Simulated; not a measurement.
# Na8Ge7N8: the cost of one run

Computed with an electronic-structure code (DFT PBE, scalar-relativistic, plane waves, PAW, unless a step's input says otherwise).

2 further runs of the same task are left out: 2 set aside as unsound or not needed.

## (1) The starting structure

It takes space group P3m1 (No. 156, trigonal). Conventional cell: a = 6.211 Å, b = 6.211 Å, c = 10.519 Å, α = 90.00°, β = 90.00°, γ = 120.00°. Around Na (site symmetry m) lie 3 N at 2.49 Å. Na (site symmetry 3m) has 3 N at 2.49 Å as nearest neighbours. Ge (site symmetry m) is surrounded by 3 N at 2.02 Å. Ge (site symmetry 3m) is surrounded by 3 N at 2.02 Å. N (site symmetry m) has 2 Ge at 2.02 Å and 3 Na at 2.49 Å as nearest neighbours. Only part of the 11 independent sites is listed.

The input asks for a charge of -2 e on the cell.

As a file:

```cif
data_structure
_symmetry_space_group_name_H-M 'P 1'
_symmetry_Int_Tables_number 1
_cell_length_a 6.2109
_cell_length_b 6.2109
_cell_length_c 10.5188
_cell_angle_alpha 90.000
_cell_angle_beta 90.000
_cell_angle_gamma 120.000
_cell_volume 351.41
loop_
_atom_site_label
_atom_site_type_symbol
_atom_site_fract_x
_atom_site_fract_y
_atom_site_fract_z
_atom_site_occupancy
Na1 Na 0.16667 0.33333 0.24631 1
Na2 Na 0.66667 0.33333 0.24631 1
Na3 Na 0.16667 0.83333 0.24631 1
Na4 Na 0.66667 0.83333 0.24631 1
Na5 Na 0.83333 0.16667 0.74631 1
Na6 Na 0.33333 0.16667 0.74631 1
Na7 Na 0.83333 0.66667 0.74631 1
Na8 Na 0.33333 0.66667 0.74631 1
Ge1 Ge 0.50000 0.00000 0.49904 1
Ge2 Ge 0.00000 0.50000 0.49904 1
Ge3 Ge 0.50000 0.50000 0.49904 1
Ge4 Ge 0.00000 0.50000 0.99904 1
Ge5 Ge 0.50000 0.50000 0.99904 1
Ge6 Ge 0.00000 0.00000 0.99904 1
Ge7 Ge 0.50000 0.00000 0.99904 1
N1 N 0.83333 0.16667 0.41001 1
N2 N 0.33333 0.16667 0.41001 1
N3 N 0.83333 0.66667 0.41001 1
N4 N 0.33333 0.66667 0.41001 1
N5 N 0.16667 0.33333 0.91001 1
N6 N 0.66667 0.33333 0.91001 1
N7 N 0.16667 0.83333 0.91001 1
N8 N 0.66667 0.83333 0.91001 1
```

It goes back to an entry of the Materials Project, which need not be the stable form.

It is built from the cell relaxed beforehand with the same method (14.64 Å³/atom).

## (2) The vacancy and the jump

The supercell lacks one Ge atom, at fractional position (0.000, 0.000, 0.499), and holds 23 atoms and a charge of -2 e on a uniform background. Atom 11 (Ge), 3.11 Å away, is to jump into the empty site. The cell is fixed.

## (3) Relaxing around the vacancy

Contents of input.yaml:

```yaml
crystal:
  lattice:
    - [6.2109212218, 1.0e-10, 0.0]
    - [-3.1054606108, -5.378815559, 0.0]
    - [0.0, 0.0, -10.5188053582]
  atoms:
    - { symbol: Na, position: [0.1666666667, 0.3333333333, 0.2463066379] }
    - { symbol: Na, position: [0.6666666667, 0.3333333333, 0.2463066379] }
    - { symbol: Na, position: [0.1666666667, 0.8333333333, 0.2463066379] }
    - { symbol: Na, position: [0.6666666667, 0.8333333333, 0.2463066379] }
    - { symbol: Na, position: [0.8333333333, 0.1666666667, 0.7463066379] }
    - { symbol: Na, position: [0.3333333333, 0.1666666667, 0.7463066379] }
    - { symbol: Na, position: [0.8333333333, 0.6666666667, 0.7463066379] }
    - { symbol: Na, position: [0.3333333333, 0.6666666667, 0.7463066379] }
    - { symbol: Ge, position: [0.5, 0.0, 0.4990403224] }
    - { symbol: Ge, position: [0.0, 0.5, 0.4990403224] }
    - { symbol: Ge, position: [0.5, 0.5, 0.4990403224] }
    - { symbol: Ge, position: [0.0, 0.5, 0.9990403224] }
    - { symbol: Ge, position: [0.5, 0.5, 0.9990403224] }
    - { symbol: Ge, position: [0.0, 1.0, 0.9990403224] }
    - { symbol: Ge, position: [0.5, 1.0, 0.9990403224] }
    - { symbol: "N", position: [0.8333333333, 0.1666666667, 0.4100130397] }
    - { symbol: "N", position: [0.3333333333, 0.1666666667, 0.4100130397] }
    - { symbol: "N", position: [0.8333333333, 0.6666666667, 0.4100130397] }
    - { symbol: "N", position: [0.3333333333, 0.6666666667, 0.4100130397] }
    - { symbol: "N", position: [0.1666666667, 0.3333333333, 0.9100130397] }
    - { symbol: "N", position: [0.6666666667, 0.3333333333, 0.9100130397] }
    - { symbol: "N", position: [0.1666666667, 0.8333333333, 0.9100130397] }
    - { symbol: "N", position: [0.6666666667, 0.8333333333, 0.9100130397] }
total_charge: -2
basis:
  ecutwfc: 420
kpoints:
  mp_grid: { grid: [6, 6, 2] }
hamiltonian:
  xc: pbe
scf:
  occupations: { method: gaussian, width: 0.05 }
output:
  forces: true
  stress: true
  eigenvalues: true
relax:
  adjacent_minimum: "off"
  f_tol: 0.02
  max_steps: 50
```

On the command line:

```bash
$ dft run input.yaml --threads 4 --pin off --max-ram 9216MiB --backend cpu --events-out ev --progress --plain --runs-dir out
```

What time and memory should one allow on 4 threads of Intel Xeon Platinum 8175M at 2.50GHz (Skylake/Cascade Lake), shared host?

About 90 s, with a peak of 1.6 GiB.
